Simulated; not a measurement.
# Ca2GeN2: from a guess to a relaxed structure, part 2 of 3

The task: take a trial cell of Ca2GeN2 to zero force and stress.

DFT PBE, scalar-relativistic, plane waves, PAW.

## 3. Rough relaxation on the coarse mesh

File input.yaml:

```yaml
crystal:
  lattice:
    - [3.43938923, 0.0, 0.0]
    - [0.0, 3.43938923, 0.0]
    - [0.0, 0.0, 8.32668751]
  atoms:
    - { symbol: Ca, position: [0.5, 0.5, 0.27506022] }
    - { symbol: Ca, position: [0.5, 0.5, 0.72493978] }
    - { symbol: Ge, position: [0.0, 0.0, 0.0] }
    - { symbol: "N", position: [0.5, 0.0, 0.5] }
    - { symbol: "N", position: [0.0, 0.5, 0.5] }
basis:
  ecutwfc: 420
kpoints:
  mp_grid: { grid: [6, 6, 2] }
hamiltonian:
  xc: pbe
scf:
  occupations: { method: gaussian, width: 0.1 }
  lower_state_search: "off"
output:
  forces: true
  stress: true
  eigenvalues: true
relax:
  adjacent_minimum: "off"
  f_tol: 0.04
  max_steps: 70
  cell: { stress_tol: 0.4 }
```

The run is started by

```bash
> dft run input.yaml --threads 1 --pin off --max-ram 2560MiB --backend cpu --events-out ev --progress --plain --runs-dir out
```

Log:

```text
Warning: RAYON_NUM_THREADS=1 ignored (pool sized by the plan → 1); use --threads N
Engine: dft, x86_64-unknown-linux-gnu
Pseudopotentials: kind: paw
Pseudopotential: Ca, paw, valence charge 10, recommended cutoff 420 eV (normal), Ca.paw
Pseudopotential: Ge, paw, valence charge 14, recommended cutoff 420 eV (normal), Ge.paw
Pseudopotential: N, paw, valence charge 5, recommended cutoff 420 eV (normal), N.paw
Functional definition: PBE
  parameter kappa = 0.804
  parameter beta = 0.06672455060314922
  exchange = pbe_x(kappa = kappa, mu = beta*pi^2/3)
  correlation = pbe_c(beta = beta)
Crystal: 5 atoms, lattice volume = 98.500 Å³
Basis set: ecut = 420 eV, 1887 PW (Γ), exchange–correlation on 48×48×120 points (8 copies of the dense FFT grid, shifted against one another)
Bands: 27, of which v1, the nominal top of the filled ones, is band 22 counted from 1 (21 counted from 0)
Symmetry: 16 space group operations
Space group: P4/mmm (ITA 123), of the structure as read, at distance tolerance 4.6e-5 Å
k-points: 20 of 72
Non-local potential: Ca, projectors of the file, l = 0: 3, l = 1: 2, l = 2: 2
Non-local potential: Ge, projectors of the file, l = 0: 2, l = 1: 2, l = 2: 3, l = 3: 1
Non-local potential: N, projectors of the file, l = 0: 2, l = 1: 2, l = 2: 1
PAW form: soft (Blöchl's): semilocal exchange-correlation on the pseudo side does not see the compensation charge
PAW one-centre angular grid: Ca, 110 points (default); XC on 64 Gauss nodes
PAW one-centre angular grid: Ge, 590 points (default); XC on 64 Gauss nodes
PAW one-centre angular grid: N, 110 points (default); XC on 64 Gauss nodes
Initial density: superposition of atomic densities (neutral atoms: chi_scale 0, normalization atom), corrected by the library's trained network
Initial wavefunctions: pseudopotential atomic-orbital guess
Functional: x = pbe(κ = 0.804, μ = 0.2195149727645171), c = pbe(β = 0.06672455060314922)
SCF iter   1: F=—  HF=-8694.746251 eV  |F-HF|=—  |Δ(HF+E_count)|=         —  Δρ=7.58e-3  dr2=2.38e-1  ethr=1.77e-3  ⟨swp⟩=7.3  Hψ=2481  notcnv=0
preconditioner: auto → Kerker (q_TF=auto, 2.385 Å⁻¹)  [metal: Δε(μ)=0.021 eV  Ē_g=16.546 eV  σ=0.100 eV  W_gap=0.12  n_scr=26 (ndim 8)  ℏωp=23.7 eV  f_vac=0.000  D(μ)=4.97/eV (n_scr^D=56)]
SCF iter   2: F=—  HF=-8694.738547 eV  |F-HF|=—  |Δ(HF+E_count)|=   7.70e-3  Δρ=3.00e-3  dr2=3.07e-2  ethr=5.42e-4  ⟨swp⟩=1.0  Hψ=700  notcnv=0
SCF iter   3: F=—  HF=-8694.737793 eV  |F-HF|=—  |Δ(HF+E_count)|=   7.54e-4  Δρ=9.50e-4  dr2=9.62e-4  ethr=6.98e-5  ⟨swp⟩=1.0  Hψ=527  notcnv=0
SCF iter   4: F=—  HF=-8694.737959 eV  |F-HF|=—  |Δ(HF+E_count)|=   1.66e-4  Δρ=2.22e-4  dr2=8.79e-5  ethr=2.19e-6  ⟨swp⟩=2.6  Hψ=863  notcnv=0
SCF iter   5: F=—  HF=-8694.738025 eV  |F-HF|=—  |Δ(HF+E_count)|=   6.57e-5  Δρ=1.09e-4  dr2=1.61e-5  ethr=2.00e-7  ⟨swp⟩=2.1  Hψ=833  notcnv=0
SCF iter   6: F=—  HF=-8694.738025 eV  |F-HF|=—  |Δ(HF+E_count)|=   3.64e-7  Δρ=3.99e-5  dr2=2.04e-6  ethr=3.67e-8  ⟨swp⟩=2.0  Hψ=897  notcnv=0
SCF iter   7: F=—  HF=-8694.738026 eV  |F-HF|=—  |Δ(HF+E_count)|=   4.48e-7  Δρ=1.14e-5  dr2=3.05e-7  ethr=4.63e-9  ⟨swp⟩=2.0  Hψ=646  notcnv=0
SCF iter   8: F=-8694.738026 eV  HF=-8694.738026 eV  |F-HF|=2.08e-9  |Δ(HF+E_count)|=   7.84e-8  Δρ=2.77e-6  dr2=1.54e-8  ethr=2.27e-10  ⟨swp⟩=6.3  Hψ=1969  notcnv=0
SCF 1 converged in 8 iterations: F = -8694.738026 eV  dr2 = 1.54e-8
relax step   1: F+E_penalty+E_count = -8694.73802561 eV  Δ(F+E_penalty+E_count) = +0.000e0 eV  max|allowed force component| = 1.472e0 eV/Å  Δτ_max = 0.0000 Å  P = -8.520 GPa  Ω = 98.500 Å³  (8 SCF iters, dr2 threshold 1.00e-7 eV, accepted)
Crystal: 5 atoms, lattice volume = 85.518 Å³
Basis set: ecut = 420 eV, 1699 PW (Γ), exchange–correlation on 48×48×120 points (8 copies of the dense FFT grid, shifted against one another)
Initial density: handed on by an earlier stage of this run
Initial wavefunctions: those handed on with the density
SCF iter   1: F=—  HF=-8696.198903 eV  |F-HF|=—  |Δ(HF+E_count)|=         —  Δρ=5.74e-2  dr2=1.28e1  ethr=3.10e-3  ⟨swp⟩=7.2  Hψ=2466  notcnv=0
preconditioner: auto → Kerker (q_TF=auto, 2.442 Å⁻¹)  [metal: Δε(μ)=0.070 eV  Ē_g=16.861 eV  σ=0.100 eV  W_gap=0.38  n_scr=18 (ndim 8)  ℏωp=25.4 eV  f_vac=0.000  D(μ)=2.94/eV (n_scr^D=26)]
SCF iter   2: F=—  HF=-8695.389705 eV  |F-HF|=—  |Δ(HF+E_count)|=   8.09e-1  Δρ=1.59e-2  dr2=1.58e0  ethr=3.10e-3  ⟨swp⟩=2.1  Hψ=859  notcnv=0  defer=14
SCF iter   3: F=—  HF=-8695.247581 eV  |F-HF|=—  |Δ(HF+E_count)|=   1.42e-1  Δρ=6.74e-3  dr2=1.85e-1  ethr=3.10e-3  ⟨swp⟩=2.2  Hψ=725  notcnv=0  defer=13
SCF iter   4: F=—  HF=-8695.211512 eV  |F-HF|=—  |Δ(HF+E_count)|=   3.61e-2  Δρ=2.97e-3  dr2=5.97e-2  ethr=4.21e-4  ⟨swp⟩=2.1  Hψ=663  notcnv=0  defer=12
SCF iter   5: F=—  HF=-8695.203319 eV  |F-HF|=—  |Δ(HF+E_count)|=   8.19e-3  Δρ=2.37e-3  dr2=2.35e-2  ethr=1.36e-4  ⟨swp⟩=1.6  Hψ=698  notcnv=0  defer=8
SCF iter   6: F=—  HF=-8695.200363 eV  |F-HF|=—  |Δ(HF+E_count)|=   2.96e-3  Δρ=1.12e-3  dr2=4.62e-3  ethr=5.33e-5  ⟨swp⟩=1.6  Hψ=561  notcnv=0  defer=8
SCF iter   7: F=—  HF=-8695.199594 eV  |F-HF|=—  |Δ(HF+E_count)|=   7.70e-4  Δρ=3.33e-4  dr2=3.38e-4  ethr=1.05e-5  ⟨swp⟩=2.0  Hψ=759  notcnv=0  defer=8
SCF iter   8: F=—  HF=-8695.199634 eV  |F-HF|=—  |Δ(HF+E_count)|=   4.09e-5  Δρ=9.89e-5  dr2=1.79e-5  ethr=7.67e-7  ⟨swp⟩=2.6  Hψ=941  notcnv=0  defer=8
SCF iter   9: F=—  HF=-8695.199638 eV  |F-HF|=—  |Δ(HF+E_count)|=   3.46e-6  Δρ=4.60e-5  dr2=3.74e-6  ethr=4.08e-8  ⟨swp⟩=2.0  Hψ=692  notcnv=0  defer=8
SCF iter  10: F=—  HF=-8695.199638 eV  |F-HF|=—  |Δ(HF+E_count)|=   2.03e-7  Δρ=1.44e-5  dr2=5.28e-7  ethr=8.51e-9  ⟨swp⟩=2.1  Hψ=676  notcnv=0  defer=8
SCF iter  11: F=-8695.199638 eV  HF=-8695.199638 eV  |F-HF|=1.98e-8  |Δ(HF+E_count)|=   4.43e-8  Δρ=4.50e-6  dr2=4.17e-8  ethr=1.14e-9  ⟨swp⟩=6.5  Hψ=1925  notcnv=0
the search or the solves at the SCF's close seem to have found levels that the self-consistency loop had missed (the run counts 1). By its estimate they hold under 1e-12 electrons; where the run keeps them, the occupations were computed again with them
SCF 2 converged in 11 iterations: F = -8695.199638 eV  dr2 = 4.17e-8
relax step   2: F+E_penalty+E_count = -8695.19963808 eV  Δ(F+E_penalty+E_count) = -4.616e-1 eV  max|allowed force component| = 1.036e0 eV/Å  Δτ_max = 0.1933 Å  P = +4.595 GPa  Ω = 85.518 Å³  energy of the carried Pulay correction = +1.589e-2 eV  (11 SCF iters, dr2 threshold 5.00e-7 eV, accepted)
Crystal: 5 atoms, lattice volume = 88.696 Å³
Basis set: ecut = 420 eV, 1755 PW (Γ), exchange–correlation on 48×48×120 points (8 copies of the dense FFT grid, shifted against one another)
SCF iter   1: F=—  HF=-8695.695480 eV  |F-HF|=—  |Δ(HF+E_count)|=         —  Δρ=2.89e-2  dr2=3.87e0  ethr=3.10e-3  ⟨swp⟩=6.8  Hψ=2305  notcnv=0
preconditioner: auto → Resta (q_TF=auto, 2.427 Å⁻¹)  ε∞=3.2  [insulator: Δε(μ)=0.252 eV  Ē_g=16.963 eV  σ=0.100 eV  W_gap=0.75  n_scr=18 (ndim 8)  ℏωp=24.9 eV  f_vac=0.000  D(μ)=0.55/eV (n_scr^D=2)  ε∞_Penn≈3.2]
SCF iter   2: F=—  HF=-8695.532475 eV  |F-HF|=—  |Δ(HF+E_count)|=   1.63e-1  Δρ=2.93e-2  dr2=2.70e0  ethr=3.10e-3  ⟨swp⟩=2.7  Hψ=929  notcnv=0  defer=13
preconditioner: auto → Kerker (q_TF=auto, 2.427 Å⁻¹)  [metal: Δε(μ)=0.021 eV  Ē_g=16.719 eV  σ=0.100 eV  W_gap=0.12  n_scr=18 (ndim 8)  ℏωp=24.9 eV  f_vac=0.000  D(μ)=3.51/eV (n_scr^D=26)]
SCF iter   3: F=—  HF=-8695.298542 eV  |F-HF|=—  |Δ(HF+E_count)|=   2.34e-1  Δρ=5.35e-3  dr2=2.50e-2  ethr=3.10e-3  ⟨swp⟩=2.1  Hψ=767  notcnv=0  defer=9
SCF iter   4: F=—  HF=-8695.291743 eV  |F-HF|=—  |Δ(HF+E_count)|=   6.80e-3  Δρ=3.22e-3  dr2=1.32e-2  ethr=5.68e-5  ⟨swp⟩=2.0  Hψ=924  notcnv=0  defer=10
SCF iter   5: F=—  HF=-8695.290706 eV  |F-HF|=—  |Δ(HF+E_count)|=   1.04e-3  Δρ=1.27e-3  dr2=4.57e-4  ethr=2.99e-5  ⟨swp⟩=1.3  Hψ=531  notcnv=0  defer=10
SCF iter   6: F=—  HF=-8695.290851 eV  |F-HF|=—  |Δ(HF+E_count)|=   1.45e-4  Δρ=3.47e-4  dr2=1.82e-4  ethr=1.04e-6  ⟨swp⟩=2.0  Hψ=791  notcnv=0  defer=10
SCF iter   7: F=—  HF=-8695.290816 eV  |F-HF|=—  |Δ(HF+E_count)|=   3.55e-5  Δρ=2.15e-4  dr2=4.98e-5  ethr=4.14e-7  ⟨swp⟩=2.0  Hψ=843  notcnv=0  defer=10
SCF iter   8: F=—  HF=-8695.290817 eV  |F-HF|=—  |Δ(HF+E_count)|=   1.28e-6  Δρ=7.79e-5  dr2=2.47e-5  ethr=1.13e-7  ⟨swp⟩=1.9  Hψ=552  notcnv=0  defer=10
SCF iter   9: F=—  HF=-8695.290816 eV  |F-HF|=—  |Δ(HF+E_count)|=   7.27e-7  Δρ=1.88e-5  dr2=1.71e-6  ethr=5.62e-8  ⟨swp⟩=1.0  Hψ=525  notcnv=0  defer=10
SCF iter  10: F=-8695.290816 eV  HF=-8695.290816 eV  |F-HF|=1.17e-7  |Δ(HF+E_count)|=   2.49e-8  Δρ=1.11e-5  dr2=2.05e-7  ethr=1.14e-9  ⟨swp⟩=7.0  Hψ=2249  notcnv=0
SCF 3 converged in 10 iterations: F = -8695.290816 eV  dr2 = 2.05e-7
relax step   3: F+E_penalty+E_count = -8695.29081626 eV  Δ(F+E_penalty+E_count) = -9.118e-2 eV  max|allowed force component| = 2.886e-1 eV/Å  Δτ_max = 0.0713 Å  P = -1.485 GPa  Ω = 88.696 Å³  energy of the carried Pulay correction = +1.180e-2 eV  (10 SCF iters, dr2 threshold 5.00e-7 eV, accepted)
Crystal: 5 atoms, lattice volume = 87.645 Å³
Basis set: ecut = 420 eV, 1723 PW (Γ), exchange–correlation on 48×48×120 points (8 copies of the dense FFT grid, shifted against one another)
iter 1 solved again at ethr=3.40e-4 eV; its pass at ethr=3.10e-3 eV (dr2=1.50e-1 eV) is discarded
SCF iter   1: F=—  HF=-8695.313855 eV  |F-HF|=—  |Δ(HF+E_count)|=         —  Δρ=6.40e-3  dr2=1.50e-1  ethr=3.40e-4  ⟨swp⟩=1.0  Hψ=2853  notcnv=0
preconditioner: auto → Resta (q_TF=auto, 2.432 Å⁻¹)  ε∞=3.2  [insulator: Δε(μ)=0.113 eV  Ē_g=16.878 eV  σ=0.100 eV  W_gap=0.58  n_scr=18 (ndim 8)  ℏωp=25.1 eV  f_vac=0.000  D(μ)=2.51/eV (n_scr^D=16)  ε∞_Penn≈3.2]
SCF iter   2: F=—  HF=-8695.303016 eV  |F-HF|=—  |Δ(HF+E_count)|=   1.08e-2  Δρ=1.18e-3  dr2=2.39e-3  ethr=3.40e-4  ⟨swp⟩=1.0  Hψ=540  notcnv=0
preconditioner: auto → Kerker (q_TF=auto, 2.432 Å⁻¹)  [metal: Δε(μ)=0.096 eV  Ē_g=16.878 eV  σ=0.100 eV  W_gap=0.47  n_scr=18 (ndim 8)  ℏωp=25.1 eV  f_vac=0.000  D(μ)=3.39/eV (n_scr^D=26)]
SCF iter   3: F=—  HF=-8695.302766 eV  |F-HF|=—  |Δ(HF+E_count)|=   2.49e-4  Δρ=6.09e-4  dr2=3.35e-4  ethr=5.43e-6  ⟨swp⟩=1.2  Hψ=544  notcnv=0
SCF iter   4: F=—  HF=-8695.302797 eV  |F-HF|=—  |Δ(HF+E_count)|=   3.12e-5  Δρ=1.37e-4  dr2=1.89e-5  ethr=7.61e-7  ⟨swp⟩=2.0  Hψ=711  notcnv=0
SCF iter   5: F=—  HF=-8695.302798 eV  |F-HF|=—  |Δ(HF+E_count)|=   2.68e-7  Δρ=5.98e-5  dr2=2.99e-6  ethr=4.29e-8  ⟨swp⟩=2.0  Hψ=928  notcnv=0
SCF iter   6: F=—  HF=-8695.302799 eV  |F-HF|=—  |Δ(HF+E_count)|=   9.04e-7  Δρ=2.69e-5  dr2=8.75e-7  ethr=1.14e-9  ⟨swp⟩=6.2  Hψ=2341  notcnv=0
SCF iter   7: F=-8695.302798 eV  HF=-8695.302798 eV  |F-HF|=9.79e-9  |Δ(HF+E_count)|=   6.58e-8  Δρ=9.35e-6  dr2=1.24e-7  ethr=1.14e-9  ⟨swp⟩=4.9  Hψ=1860  notcnv=0
SCF 4 converged in 7 iterations: F = -8695.302798 eV  dr2 = 1.24e-7
relax step   4: F+E_penalty+E_count = -8695.30279846 eV  Δ(F+E_penalty+E_count) = -1.198e-2 eV  max|allowed force component| = 2.800e-2 eV/Å  Δτ_max = 0.0187 Å  P = -0.147 GPa  Ω = 87.645 Å³  energy of the carried Pulay correction = +1.314e-2 eV  (7 SCF iters, dr2 threshold 5.00e-7 eV, accepted)
Crystal: 5 atoms, lattice volume = 87.610 Å³
iter 1 solved again at ethr=1.23e-5 eV; its pass at ethr=3.10e-3 eV (dr2=5.43e-3 eV) is discarded
SCF iter   1: F=—  HF=-8695.303435 eV  |F-HF|=—  |Δ(HF+E_count)|=         —  Δρ=1.14e-3  dr2=5.35e-3  ethr=1.23e-5  ⟨swp⟩=1.0  Hψ=2298  notcnv=0
preconditioner: auto → Kerker (q_TF=auto, 2.432 Å⁻¹)  [metal: Δε(μ)=0.095 eV  Ē_g=16.875 eV  σ=0.100 eV  W_gap=0.43  n_scr=18 (ndim 8)  ℏωp=25.1 eV  f_vac=0.000  D(μ)=3.24/eV (n_scr^D=26)]
SCF iter   2: F=—  HF=-8695.303179 eV  |F-HF|=—  |Δ(HF+E_count)|=   2.56e-4  Δρ=4.09e-4  dr2=1.24e-3  ethr=1.22e-5  ⟨swp⟩=1.0  Hψ=540  notcnv=0
SCF iter   3: F=—  HF=-8695.303092 eV  |F-HF|=—  |Δ(HF+E_count)|=   8.73e-5  Δρ=1.36e-4  dr2=1.09e-4  ethr=2.82e-6  ⟨swp⟩=1.0  Hψ=540  notcnv=0
SCF iter   4: F=—  HF=-8695.303151 eV  |F-HF|=—  |Δ(HF+E_count)|=   5.93e-5  Δρ=4.99e-5  dr2=9.48e-6  ethr=2.48e-7  ⟨swp⟩=2.0  Hψ=601  notcnv=0
SCF iter   5: F=—  HF=-8695.303150 eV  |F-HF|=—  |Δ(HF+E_count)|=   1.40e-6  Δρ=3.11e-5  dr2=1.67e-6  ethr=2.16e-8  ⟨swp⟩=2.0  Hψ=920  notcnv=0
SCF iter   6: F=-8695.303149 eV  HF=-8695.303149 eV  |F-HF|=5.71e-8  |Δ(HF+E_count)|=   1.01e-6  Δρ=1.30e-5  dr2=2.45e-7  ethr=1.14e-9  ⟨swp⟩=5.5  Hψ=2216  notcnv=0
SCF 5 converged in 6 iterations: F = -8695.303149 eV  dr2 = 2.45e-7
relax step   5: F+E_penalty+E_count = -8695.30314887 eV  Δ(F+E_penalty+E_count) = -3.504e-4 eV  max|allowed force component| = 5.893e-3 eV/Å  Δτ_max = 0.0009 Å  P = -0.023 GPa  Ω = 87.610 Å³  energy of the carried Pulay correction = +1.318e-2 eV  (6 SCF iters, dr2 threshold 5.00e-7 eV, accepted)
Initial wavefunctions: pseudopotential atomic-orbital guess (no wavefunctions were taken with the density)
iter 1 solved again at ethr=2.36e-7 eV; its pass at ethr=3.10e-3 eV (dr2=1.04e-4 eV) is discarded
SCF iter   1: F=—  HF=-8695.295535 eV  |F-HF|=—  |Δ(HF+E_count)|=         —  Δρ=2.87e-4  dr2=1.58e-5  ethr=2.36e-7  ⟨swp⟩=3.0  Hψ=3822  notcnv=0
preconditioner: auto → Kerker (q_TF=auto, 2.432 Å⁻¹)  [metal: Δε(μ)=0.095 eV  Ē_g=16.877 eV  σ=0.100 eV  W_gap=0.48  n_scr=18 (ndim 8)  ℏωp=25.1 eV  f_vac=0.000  D(μ)=3.42/eV (n_scr^D=26)]
SCF iter   2: F=—  HF=-8695.295633 eV  |F-HF|=—  |Δ(HF+E_count)|=   9.74e-5  Δρ=1.47e-4  dr2=2.53e-6  ethr=3.59e-8  ⟨swp⟩=2.0  Hψ=927  notcnv=0
SCF iter   3: F=—  HF=-8695.295642 eV  |F-HF|=—  |Δ(HF+E_count)|=   8.94e-6  Δρ=3.39e-5  dr2=2.79e-7  ethr=5.75e-9  ⟨swp⟩=2.0  Hψ=731  notcnv=0
SCF iter   4: F=—  HF=-8695.295642 eV  |F-HF|=—  |Δ(HF+E_count)|=   5.44e-7  Δρ=7.85e-6  dr2=5.58e-8  ethr=6.33e-10  ⟨swp⟩=2.0  Hψ=931  notcnv=0
SCF iter   5: F=—  HF=-8695.295642 eV  |F-HF|=—  |Δ(HF+E_count)|=   4.66e-9  Δρ=2.49e-6  dr2=1.73e-8  ethr=1.27e-10  ⟨swp⟩=2.0  Hψ=874  notcnv=0
SCF iter   6: F=—  HF=-8695.295642 eV  |F-HF|=—  |Δ(HF+E_count)|=  9.42e-10  Δρ=9.03e-7  dr2=3.90e-9  ethr=3.92e-11  ⟨swp⟩=2.0  Hψ=663  notcnv=0
SCF iter   7: F=-8695.295642 eV  HF=-8695.295642 eV  |F-HF|=2.76e-10  |Δ(HF+E_count)|=  5.22e-10  Δρ=2.55e-7  dr2=3.11e-10  ethr=7.27e-12  ⟨swp⟩=4.0  Hψ=1591  notcnv=0
SCF 6 converged in 7 iterations: F = -8695.295642 eV  dr2 = 3.11e-10
relax step   6: F+E_penalty+E_count = -8695.29564228 eV  Δ(F+E_penalty+E_count) = +7.507e-3 eV  max|allowed force component| = 6.331e-3 eV/Å  Δτ_max = 0.0000 Å  P = -0.154 GPa  Ω = 87.610 Å³  stress off target by 1.84e-1 GPa  SCF on the basis re-selected at this cell (its energy is not comparable with the rows above)  (7 SCF iters)
basis re-selected at this cell: Δ(F+E_penalty+E_count) = +7.507e-3 eV, ΔP = -0.131 GPa vs the last step (what re-selecting the basis moved, of the pressure what is left beyond the Pulay correction that the steps carried, after the strain that the cell walked since its last selection, with what the two solves' SCF thresholds leave and, on support functions, any second-order correction that the steps lacked; it is no measure of the basis error at this ecutwfc). This SCF's stress stands 1.84e-1 GPa from its target on what of the cell is left free (relax.cell.stress_tol is 4.00e-1 GPa) and its largest allowed force component is 6.33e-3 eV/Å (relax.f_tol is 4.00e-2 eV/Å): within both
SCF converged after 7 iterations
Free energy (F): -8695.295642 eV
Harris-Foulkes:  -8695.295642 eV  (|F-HF|=2.76e-10)
Internal energy: -8695.278574 eV  (E = F + TS)
E sigma→0 (E₀):  -8695.287108 eV
Entropy (-TS):   -0.017068 eV (-3.414 meV/atom)
Fermi energy:    7.666245 eV
--- Per-component energies (eV) ---
  E_band       = -383.574085
  E_kinetic    = 918.728744
  E_local      = -4094.812181  (includes V_loc(G=0)·N_el)
  E_nonlocal   = 637.038333
  E_hartree    = 1593.297778
  E_xc         = -468.750537
  E_vxc        = -557.677767  (∫ρ·V_xc dr)
  E_paw        = -3986.548763  (= ΣΔE_a)
  E_vpaw       = -473.447189  (= ΣTr[D̂ρ^β])
  E_aug_tail   = 0.000507  (compensation charges beyond the density's cutoff)
  E_ewald      = -3294.232455
  E_smearing   = -0.017068  (= −TS)
  E_closure    = 0.000000  (closes the sum)
  Σ components = -8695.295642   (vs F -8695.295642, Δ=0.00e0)
--- Forces (eV/Å), atoms counted from 1 ---
  atom   1  Ca     0.00000000     0.00000000     0.00633111
  atom   2  Ca     0.00000000     0.00000000    -0.00633111
  atom   3  Ge     0.00000000     0.00000000     0.00000000
  atom   4  N      0.00000000     0.00000000     0.00000000
  atom   5  N      0.00000000     0.00000000     0.00000000
  max |Σ_I F_I| component: 8.67e-19 eV/Å
--- Stress (GPa, compression-positive) ---
       -0.138721       0.000000       0.000000
        0.000000      -0.138721       0.000000
        0.000000       0.000000      -0.183940
  P = ⅓ Tr σ = -0.1538 GPa (-1.538 kbar)
--- Band table (eV; the first three rows and the last of 20) ---
  k-point 0: bands = ["-31.5073", "-31.4863", "-16.1251", "-16.0873", "-16.0075", "-16.0075", "-15.9895", "-12.9689", "-12.5049", "-12.4203", "-12.4203", "-12.3858", "-12.3858", "-6.3998", "-2.3010", "-1.0463", "3.9567", "4.8451", "4.8451", "6.6936", "6.8870", "9.0900", "10.1914", "10.1914", "11.5168", "11.7399", "11.7399"]
  k-point 1: bands = ["-31.5071", "-31.4865", "-16.1251", "-16.0873", "-16.0075", "-16.0075", "-15.9894", "-12.9583", "-12.5178", "-12.4194", "-12.4194", "-12.3867", "-12.3867", "-6.3892", "-2.3010", "-1.0981", "4.5953", "4.8471", "4.8471", "5.5519", "6.8820", "10.2181", "10.2181", "10.6315", "10.8874", "11.5485", "11.5485"]
  k-point 2: bands = ["-31.4950", "-31.4744", "-16.1180", "-16.0902", "-16.0110", "-16.0072", "-15.9865", "-12.9274", "-12.5562", "-12.5114", "-12.4822", "-12.4096", "-12.3762", "-6.1964", "-2.7144", "-0.7477", "4.3242", "5.0879", "5.1557", "6.6830", "6.8919", "9.0168", "9.6349", "9.6608", "9.7410", "11.9687", "12.1839"]
  k-point 19: bands = ["-31.4099", "-31.3927", "-16.1130", "-16.0657", "-16.0199", "-16.0199", "-15.9678", "-12.8921", "-12.8921", "-12.7942", "-12.7942", "-12.5925", "-12.3645", "-4.3448", "-4.3448", "2.4191", "3.0891", "3.2227", "6.1695", "6.1695", "6.7699", "6.7699", "8.4013", "10.2289", "10.7076", "10.9913", "11.4350"]
--- Relaxed structure (5 steps of the walk, 5 accepted, 1 SCFs on fresh bases) ---
  F+E_penalty+E_count = -8695.29564228 eV   max|allowed force component| = 6.331e-3 eV/Å   (the final SCF, on the basis selected at the relaxed cell)
  cell:  # Å, volume = 87.6104 Å³
    - [3.2704058979421933, -1.1295203720717727e-33, 0.0]
    - [-1.1295203720717727e-33, 3.2704058979421933, 0.0]
    - [0.0, 0.0, 8.191286424060072]
  atoms:
    - { symbol: Ca, position: [0.5, 0.5, 0.29206972193642694] }
    - { symbol: Ca, position: [0.5, 0.5, 0.7079302780635729] }
    - { symbol: Ge, position: [-6.623309721608703e-35, -2.7998138849600853e-36, 0.0] }
    - { symbol: N, position: [0.5, 6.999534712400066e-37, 0.49999999999999994] }
    - { symbol: N, position: [-1.5486470551185491e-35, 0.5, 0.49999999999999994] }
```

Wall time 23 s (1 thread of AMD EPYC 7R43 (Zen 3), shared host); peak memory 0.42 GiB.

Step by step:

```
step  energy from step 1 (eV/cell)  largest force component (eV/Å)  pressure (GPa)  volume (Å³)
   1                        0.0000                          1.4724           -8.52        98.50
   2                       -0.4616                          1.0358            4.59        85.52
   3                       -0.5528                          0.2886           -1.48        88.70
   4                       -0.5648                          0.0280           -0.15        87.65
   5                       -0.5651                          0.0059           -0.02        87.61
   6                       -0.5576                          0.0063           -0.15        87.61
```

Step 1 is the start. Step 6 repeats the geometry before it on a plane-wave basis chosen anew for that cell, so its energy need not be comparable with the rows above.

|  | before | after | change |
| --- | --- | --- | --- |
| a (Å) | 3.439 | 3.270 | -4.9 % |
| b (Å) | 3.439 | 3.270 | -4.9 % |
| c (Å) | 8.327 | 8.191 | -1.6 % |
| volume (Å³/atom) | 19.70 | 17.52 | -11.1 % |
| shortest distance (Å) | 2.432 | 2.313 | -4.9 % |
| space group (0.01 Å) | P4/mmm | P4/mmm | same |

The run keeps the 16 symmetry operations of the start, so it could not have lowered the symmetry.

(Part 2 of 3 ends here.)
